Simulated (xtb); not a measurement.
**C2H6Zn (SMILES [CH3][Zn][CH3]) at 3 levels**

Aim: a comparison of 3 runs (GFN-FF, GFN0-xTB, GFN1-xTB) of C2H6Zn. 

The results are computed with xtb 6.7.1.

5 further runs of the same task are left out: 2 that didn't finish, 3 set aside as unsound or not needed.

### 1 Starting point

C2H6Zn: 9 atoms, total charge 0, spin state singlet. As SMILES, `[CH3][Zn][CH3]`. The shape is that of a PBE0-D4/def2-TZVP optimisation.

Bond lengths: C1–Zn2 1.943 Å, Zn2–C3 1.943 Å, C1–H4 1.093 Å, C1–H5 1.093 Å, C1–H6 1.093 Å, C3–H7 1.093 Å, C3–H8 1.093 Å, C3–H9 1.093 Å. Some angles: C1–Zn2–C3 180.0°, Zn2–C1–H4 111.1°, Zn2–C1–H5 111.1°, Zn2–C1–H6 111.1°, Zn2–C3–H7 111.1°, Zn2–C3–H8 111.1°, Zn2–C3–H9 111.1°, H4–C1–H5 107.8°, H4–C1–H6 107.8°, H5–C1–H6 107.8°.

### 2 Energy and gradient at GFN-FF (run 1)

File xcontrol:

```
$chrg 0
$spin 0
$end
```

File start.xyz:

```xyz
9

C     -0.934300     1.300600    -1.087000
Zn     0.010100    -0.005000    -0.002000
C      0.954000    -1.310800     1.083200
H     -1.806900     0.853700    -1.571000
H     -0.287700     1.703200    -1.871400
H     -1.283400     2.139700    -0.479300
H      0.467300    -2.288700     1.035600
H      1.985500    -1.434900     0.742600
H      0.983900    -1.004000     2.132200
```

Started as:

```
$ xtb --gff -I xcontrol --grad -P 1 -- start.xyz | tee out.txt
```

Output:

```text
* xtb version 6.7.1
[...]
         ::                     SUMMARY                     ::
         :::::::::::::::::::::::::::::::::::::::::::::::::::::
         :: total energy              -1.104744697127 Eh    ::
         :: gradient norm              0.035959048147 Eh/a0 ::
         ::.................................................::
         :: bond energy               -1.140299827039 Eh    ::
         :: angle energy               0.000107161547 Eh    ::
         :: torsion energy             0.000000000000 Eh    ::
         :: repulsion energy           0.040985684157 Eh    ::
         :: electrostat energy        -0.002855532289 Eh    ::
         :: dispersion energy         -0.002709730059 Eh    ::
         :: HB energy                  0.000000000000 Eh    ::
         :: XB energy                  0.000000000000 Eh    ::
         :: bonded atm energy          0.000027546556 Eh    ::
         :: external energy            0.000000000000 Eh    ::
         :: add. restraining           0.000000000000 Eh    ::
         :: total charge               0.000000000000 e     ::
[...]
molecular dipole:
                 x           y           z       tot (Debye)
 q only:       -0.000      -0.000       0.000       0.000
           -------------------------------------------------
          | TOTAL ENERGY               -1.104744697127 Eh   |
          | GRADIENT NORM               0.035959048147 Eh/α |
           -------------------------------------------------
########################################################################
[WARNING] Runtime exception occurred
-1- gfnff_setup: Could not read topology file.
########################################################################
[...]
```

Standard error:

```text
normal termination of xtb
```

It took 0.017 s on 1 thread of AMD EPYC 9R45 (Zen 5), shared host.

### 3 Energy and forces at GFN0-xTB (run 2)

File .CHRG:

```
0
```

File .UHF:

```
0
```

File coord:

```
$coord
     -1.765571118238      2.457777797688     -2.054132297468  c
      0.019086233859     -0.009448630623     -0.003779452249  zn
      1.802798722893     -2.477053004159      2.046951338195  c
     -3.414546134586      1.613259192593     -2.968759741787  h
     -0.543674206055      3.218581535463     -3.536433469625  h
     -2.425274508345      4.043446988862     -0.905745731533  h
      0.883069018038     -4.325016181431      1.957000374662  h
      3.752051220444     -2.711568016226      1.403310620147  h
      1.859301534019     -1.897285029124      4.029274042927  h
$end
```

Started as:

```
$ xtb coord --grad --gfn 0 > xtb.out 2> xtb.err
```

Output:

```text
* xtb version 6.7.1
[...]
          :  # basis functions                  24          :
[...]
          :  # electrons                        16          :
[...]
 Zeroth order Hamiltonian       ...        0 min,  0.000 sec ( 14.562%)
[...]
         ::                     SUMMARY                     ::
         :::::::::::::::::::::::::::::::::::::::::::::::::::::
         :: total energy              -8.387896795460 Eh    ::
         :: gradient norm              0.009359222172 Eh/a0 ::
         :: HOMO-LUMO gap              5.139731977328 eV    ::
         ::.................................................::
         :: H0 energy                 -8.473421691491 Eh    ::
         :: repulsion energy           0.123200958453 Eh    ::
         :: electrostat energy        -0.036315075228 Eh    ::
         :: -> Gsolv                   0.000000000000 Eh    ::
         ::    -> Gsasa                0.000000000000 Eh    ::
         ::    -> Gshift               0.000000000000 Eh    ::
         :: dispersion energy         -0.001360987194 Eh    ::
         :: short-range corr.          0.000000000000 Eh    ::
         :: add. restraining           0.000000000000 Eh    ::
         :: total charge              -0.000000000000 e     ::
         :::::::::::::::::::::::::::::::::::::::::::::::::::::
[...]
         8        2.0000           -0.4142793             -11.2731 (HOMO)
         9                         -0.2253976              -6.1334 (LUMO)
[...]
     #   Z          covCN         q      C6AA      α(0)
     1   6 c        3.615    -0.204    27.946     7.707
     2  30 zn       1.686    -0.187   122.294    21.706
     3   6 c        3.615    -0.204    27.945     7.707
     4   1 h        0.924     0.099     1.793     2.094
     5   1 h        0.924     0.099     1.793     2.094
     6   1 h        0.924     0.099     1.793     2.094
     7   1 h        0.924     0.099     1.793     2.094
     8   1 h        0.924     0.099     1.793     2.094
     9   1 h        0.924     0.099     1.793     2.094
[...]
          | TOTAL ENERGY               -8.387896795460 Eh   |
          | GRADIENT NORM               0.009359222172 Eh/α |
          | HOMO-LUMO GAP               5.139731977328 eV   |
           -------------------------------------------------
[...]
```

Standard error:

```text
normal termination of xtb
```

Wall time 0.025 s (1 thread of AMD EPYC 9R45 (Zen 5), shared host).

### 4 Energy and forces at GFN1-xTB (run 3)

xcontrol is that of step 2.

File geo.gen:

```
9 C
 C Zn H
   1  1     -0.93430000      1.30060000     -1.08700000
   2  2      0.01010000     -0.00500000     -0.00200000
   3  1      0.95400000     -1.31080000      1.08320000
   4  3     -1.80690000      0.85370000     -1.57100000
   5  3     -0.28770000      1.70320000     -1.87140000
   6  3     -1.28340000      2.13970000     -0.47930000
   7  3      0.46730000     -2.28870000      1.03560000
   8  3      1.98550000     -1.43490000      0.74260000
   9  3      0.98390000     -1.00400000      2.13220000
```

Started as:

```
$ xtb geo.gen --gfn 1 --grad -I xcontrol --json --parallel 1 > xtb.out
```

Output:

```text
* xtb version 6.7.1
[...]
          :  # basis functions                  24          :
[...]
          :  # electrons                        16          :
[...]
          :  Hamiltonian                  GFN1-xTB          :
[...]
          :  net charge                          0          :
          :  unpaired electrons                  0          :
[...]
   *** convergence criteria satisfied after 7 iterations ***
[...]
         ::                     SUMMARY                     ::
         :::::::::::::::::::::::::::::::::::::::::::::::::::::
         :: total energy              -8.198913511783 Eh    ::
         :: gradient norm              0.023975989510 Eh/a0 ::
         :: HOMO-LUMO gap              5.139656378496 eV    ::
         ::.................................................::
         :: SCC energy                -8.308905806073 Eh    ::
         :: -> electrostatic           0.007444381737 Eh    ::
         :: repulsion energy           0.111868509708 Eh    ::
         :: dispersion energy         -0.001876215418 Eh    ::
         :: halogen bond corr.         0.000000000000 Eh    ::
         :: add. restraining           0.000000000000 Eh    ::
         :: total charge               0.000000000000 e     ::
         :::::::::::::::::::::::::::::::::::::::::::::::::::::
[...]
         8        2.0000           -0.3694694             -10.0538 (HOMO)
         9                         -0.1805905              -4.9141 (LUMO)
[...]
     #   Z sym  total        # sym  WBO       # sym  WBO       # sym  WBO
 ---------------------------------------------------------------------------
     1   6 C    3.899 --     5 H    0.953     6 H    0.953     4 H    0.953
                             2 Zn   0.772     3 C    0.263
     2  30 Zn   1.807 --     1 C    0.772     3 C    0.772
     3   6 C    3.899 --     8 H    0.953     9 H    0.953     7 H    0.953
                             2 Zn   0.772     1 C    0.263
     4   1 H    1.001 --     1 C    0.953
     5   1 H    1.001 --     1 C    0.953
     6   1 H    1.001 --     1 C    0.953
     7   1 H    1.001 --     3 C    0.953
     8   1 H    1.001 --     3 C    0.953
     9   1 H    1.001 --     3 C    0.953
 ---------------------------------------------------------------------------
[...]
          | TOTAL ENERGY               -8.198913511783 Eh   |
          | GRADIENT NORM               0.023975989510 Eh/α |
          | HOMO-LUMO GAP               5.139656378496 eV   |
           -------------------------------------------------
[...]
```

Standard error:

```text
normal termination of xtb
```

It took 0.025 s on 1 thread of AMD EPYC 9R45 (Zen 5), shared host.

### 5 All runs side by side

| run | level | energy (Eh) | dipole moment (D) | dispersion energy (kJ/mol) | largest force (eV/Å) | wall time |
| --- | --- | --- | --- | --- | --- | --- |
| 1 | GFN-FF | -1.104745 | 0.00 | -7.11 | 1.267 | 0.017 s |
| 2 | GFN0-xTB | -8.387897 | 0.00 | -3.57 | 0.195 | 0.025 s |
| 3 | GFN1-xTB | -8.198914 | 0.00 | -4.93 | 0.845 | 0.025 s |

### 6 Results

| quantity | value |
| --- | --- |
| run 3: total energy | -8.19891 Eh |
| run 3: dipole moment | 0.00 D |
| run 3: HOMO energy | -10.05 eV |
| run 3: LUMO energy | -4.91 eV |
| run 3: HOMO–LUMO gap | 5.14 eV |
| run 3: dispersion energy | -4.93 kJ/mol |
| run 3: largest force on an atom | 0.845 eV/Å |

Force-field and semi-empirical energies have zeros of their own, so their totals don't compare. All runs together took 0.067 s, the longest 0.025 s.
